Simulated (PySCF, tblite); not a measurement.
# C₅H₁₆BGeN: geometry, infrared bands and NMR shifts

Wanted: the infrared bands and NMR shifts of C₅H₁₆BGeN (`[BH3-][N@@H+](C)[C@@H]1[CH2][GeH2][C@H]1C`), by calculation.

Computed with tblite 0.8.0 and PySCF 2.14.0, with density-fitted response routines of our own, on a single molecule in the gas phase. Atoms count from 0, in the outputs and in this text.

### Step 1. The molecule as given

24 atoms, charge 0, multiplicity 1; geometry from: force field or distance geometry start.

Bonds of the start (Å): B0–N1 1.50, N1–C2 1.45, N1–C3 1.43, C3–C4 1.53, C4–Ge5 1.92, Ge5–C6 1.93, C6–C7 1.52, C6–C3 1.49, B0–H8 1.21, B0–H9 1.20, B0–H10 1.16, N1–H11 1.06, C2–H12 1.14, C2–H13 1.12, C2–H14 1.09, C3–H15 1.10, C4–H16 1.11, C4–H17 1.12, Ge5–H18 1.55, Ge5–H19 1.55, C6–H20 1.10, C7–H21 1.12, C7–H22 1.11, C7–H23 1.11.

### Step 2. Geometry optimisation with GFN2-xTB

What the job is given:

```
{"job": {"kind": "relax", "xc": "GFN2-xTB", "basis": "xTB"}, "charge": 0, "multiplicity": 1}
B     -1.798400     0.369900     1.269300
N     -1.165600    -0.498600     0.224200
C     -2.128400    -0.657200    -0.842000
C      0.033600    -0.001800    -0.374000
C      0.839600    -1.192800    -0.888700
Ge     2.262600    -0.921500     0.371500
C      1.089000     0.608100     0.474800
C      1.692800     1.822900    -0.216500
H     -2.556500    -0.327600     1.895400
H     -2.498900     1.191600     0.734900
H     -1.099000     0.852400     2.063800
H     -0.972000    -1.475000     0.594700
H     -3.128300    -0.305200    -0.434100
H     -1.835600     0.035200    -1.677500
H     -2.235200    -1.682100    -1.187600
H     -0.220400     0.631800    -1.236900
H      1.151900    -1.067500    -1.948500
H      0.321800    -2.168900    -0.696700
H      2.252200    -1.838600     1.615200
H      3.658100    -0.585400    -0.205500
H      0.880400     0.848900     1.524200
H      0.872600     2.585900    -0.248500
H      2.504900     2.229000     0.423200
H      2.067100     1.566200    -1.227200
```

Command:

```sh
$ OMP_NUM_THREADS=1 python probes_run.py task.json out
```

This one command runs all jobs of the session in turn.

**Question.** This job is followed by: GFN2-xTB harmonic vibrations, gas phase; GIAO PBE0/pcSseg-1 NMR shielding, non-relativistic, gas phase. What will the session give for the following? strongest single infrared mode (GFN2-xTB); zero-point energy (GFN2-xTB); ¹³C shifts against TMS (PBE0/pcSseg-1); ¹H shifts against TMS (PBE0/pcSseg-1, means over atoms taken as alike); ¹¹B shifts against BF3·OEt2 (PBE0/pcSseg-1); ¹⁵N shifts against NH3 (PBE0/pcSseg-1); ⁷³Ge shifts against GeMe4 (PBE0/pcSseg-1).

**Answer**, as computed:

| quantity | value |
| --- | --- |
| strongest single infrared mode (GFN2-xTB) | 1992 cm⁻¹, 492 km/mol |
| zero-point energy (GFN2-xTB) | 125.6 kcal/mol |
| ¹³C shifts against TMS (PBE0/pcSseg-1) | 67.9, 41.3, 41.3, 23.0, 21.2 ppm |
| ¹H shifts against TMS (PBE0/pcSseg-1, means over atoms taken as alike) | 4.47, 4.06, 2.62, 2.54, 2.53, 2.15, 2.06, 1.86, 1.72, 1.07 ppm |
| ¹¹B shifts against BF3·OEt2 (PBE0/pcSseg-1) | -21.2 ppm |
| ¹⁵N shifts against NH3 (PBE0/pcSseg-1) | 83.2 ppm |
| ⁷³Ge shifts against GeMe4 (PBE0/pcSseg-1) | -182 ppm |

Relaxing lowered the energy by 1.489 eV in 183 steps; the close pair that moved most is B0–N1, from 1.499 to 1.650 Å. No mode is imaginary among the 66: a minimum at this level. The strongest single mode, at 1992 cm⁻¹, moves mainly H19. GFN2-xTB is a fitted tight-binding method: band positions and strengths are rough. Its intensities can rank the bands wrongly. C3 (sp3 CH bonded to N) lies farthest downfield among carbon, at 67.9 ppm; pulled downfield by the heteroatom. At PBE0/pcSseg-1: The widest tensor belongs to Ge5: span 251 ppm, with a paramagnetic part of -1245 ppm. Spin-orbit coupling is left out, which matters for shieldings and couplings at and beside the heavy atoms.

Wall times with 24 atoms in the input: PBE0/pcSseg-1 NMR shielding in PySCF, 78 s, on one thread of Arm Neoverse V1. Time covers all that its run computed. The hosts were shared with other jobs.
